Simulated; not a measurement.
**LaRh2As2 (P4/nmm): magnetic orders compared**

Computed with an electronic-structure code (DFT PBE, scalar-relativistic, plane waves, PAW, unless a step's input says otherwise).

### Step 1. Starting point

It takes space group P4/nmm (No. 129, tetragonal). The conventional cell has a = 4.336 Å, b = 4.336 Å, c = 10.030 Å, α = 90.00°, β = 90.00°, γ = 90.00°. La (site symmetry 4mm) is surrounded by 8 As at 3.28 to 3.29 Å and 9 Rh at 3.32 to 3.65 Å. As (site symmetry -4m2) has 4 Rh at 2.47 Å and 4 La at 3.28 Å as nearest neighbours. Around As (site symmetry 4mm) lie 5 Rh at 2.46 to 2.56 Å and 4 La at 3.29 Å. Rh (site symmetry -4m2) is surrounded by 4 As at 2.56 Å. Around Rh (site symmetry 4mm) lie 5 As at 2.46 to 2.47 Å.

As a file:

```
CELL_PARAMETERS angstrom
4.33565 0.00000 0.00000
0.00000 4.33565 0.00000
0.00000 0.00000 10.03044
ATOMIC_POSITIONS crystal
La 0.00000 0.50000 0.25520
La 0.50000 0.00000 0.74480
As 0.00000 0.00000 0.50000
As 0.50000 0.50000 0.50000
As 0.00000 0.50000 0.86435
As 0.50000 0.00000 0.13565
Rh 0.00000 0.00000 0.00000
Rh 0.50000 0.50000 0.00000
Rh 0.00000 0.50000 0.61889
Rh 0.50000 0.00000 0.38111
```

This cell comes from an earlier session at PBE: 18.855 Å³/atom at 0.00 GPa, on a 8×8×4 mesh.

### Step 2. Antiferromagnetic, in the primitive chemical cell

Input file input.yaml:

```yaml
crystal:
  lattice:
    - [4.3356490981, 0.0, 0.0]
    - [0.0, 4.3356490981, 0.0]
    - [0.0, 0.0, 10.030440142]
  atoms:
    - { symbol: La, position: [0.0, 0.5, 0.2551981244] }
    - { symbol: La, position: [0.5, 0.0, 0.7448018756] }
    - { symbol: As, position: [0.0, 0.0, 0.5] }
    - { symbol: As, position: [0.5, 0.5, 0.5] }
    - { symbol: As, position: [0.0, 0.5, 0.8643483762] }
    - { symbol: As, position: [0.5, 0.0, 0.1356516238] }
    - { symbol: Rh, position: [0.0, 0.0, 0.0], spin: 1.0 }
    - { symbol: Rh, position: [0.5, 0.5, 0.0], spin: -1.0 }
    - { symbol: Rh, position: [0.0, 0.5, 0.6188878201] }
    - { symbol: Rh, position: [0.5, 0.0, 0.3811121799] }
basis:
  ecutwfc: 420
  ecutrho_ratio: 4
kpoints:
  mp_grid: { grid: [8, 8, 4] }
hamiltonian:
  xc: pbe
scf:
  occupations: { method: gaussian, width: 0.05 }
  lower_state_search: "off"
output:
  forces: true
  stress: true
  eigenvalues: true
  populations: true
magnetization:
  spin_polarized: true
```

The run is started by

```console
$ dft run input.yaml --threads 4 --pin off --max-ram 10240MiB --backend cpu --events-out ev --progress --plain --runs-dir out
```

What time and memory should one allow on 4 threads of Arm Neoverse V1, shared host?

About 98 s, with a peak of 1.4 GiB.
